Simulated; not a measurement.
This script makes vertical energies of changing the electron count of C2H4BP, SMILES C#CBP with the program through its Python package.

Input file `c2h4bp.xyz`:
```text
8

C     0.15800    1.21450   -1.75840
C     0.11230    0.85250   -0.63560
B     0.09150    0.34140    0.79630
P     0.44170   -1.52980    1.16970
H     0.10580    1.60700   -2.78490
H     0.03120    1.11910    1.70500
H     0.10860   -1.95930   -0.18390
H    -0.95690   -1.70260    1.63590
```

`ip.py`:
```python
# -*- coding: utf-8 -*-
import dft

BASIS = "def2-SVPD"
XC = "pbe0"
VDW = "d3bj"


def single_point(molecule, charge=0, unpaired=0):
    calc = molecule.calculation().basis(gaussian=BASIS).functional(XC, dispersion=VDW)
    if charge:
        calc = calc.charge(charge)
    if unpaired:
        calc = calc.spin("collinear", total=unpaired)
    return calc.run().report["free_energy_ev"]


def main():
    c2h4bp = dft.Crystal.molecule_from_extxyz("c2h4bp.xyz")

    parent = single_point(c2h4bp, 0, 0)
    cation = single_point(c2h4bp, 1, 1)
    print(f"E(N)   = {parent:.5f} eV")
    print(f"E(N-1) = {cation:.5f} eV  (1 unpaired)")
    print(f"vertical ionisation energy {cation - parent:.3f} eV")
    anion = single_point(c2h4bp, -1, 1)
    print(f"E(N+1) = {anion:.5f} eV  (1 unpaired)")
    print(f"vertical electron affinity {parent - anion:.3f} eV" + ("" if anion < parent else " (unbound in this basis)"))
    print(f"fundamental gap IP - EA = {cation + anion - 2 * parent:.3f} eV")


if __name__ == "__main__":
    main()
```

What does it cost to change the electron count at this fixed geometry?

At this unrelaxed geometry removing an electron costs 9.59 eV and adding one releases 0.58 eV.

The run itself:

Output of `python ip.py`:
```text
E(N)   = -12089.91492 eV
E(N-1) = -12080.32788 eV  (1 unpaired)
vertical ionisation energy 9.587 eV
E(N+1) = -12090.49783 eV  (1 unpaired)
vertical electron affinity 0.583 eV
fundamental gap IP - EA = 9.004 eV
```

What to keep in mind:
- Total energies depend on the basis set; only differences at equal settings carry meaning.
- The geometry is a force-field or estimated start, not a minimum of this method, and the basis set is short of its limit. All parts are taken at fixed geometry, without zero-point energy. At an unrelaxed start these energies can be a whole eV from those at the minimum, and a small affinity can change sign.
- Finished in 9.1 s on 1 thread of Intel(R) Xeon(R) 6975P-C (Granite Rapids), with other jobs on the host, peak memory 0.33 GiB.

(A comment or docstring line of the script was reworded after the run, the code is as it ran; lines on the test bed's own set-up are left out of the output.)
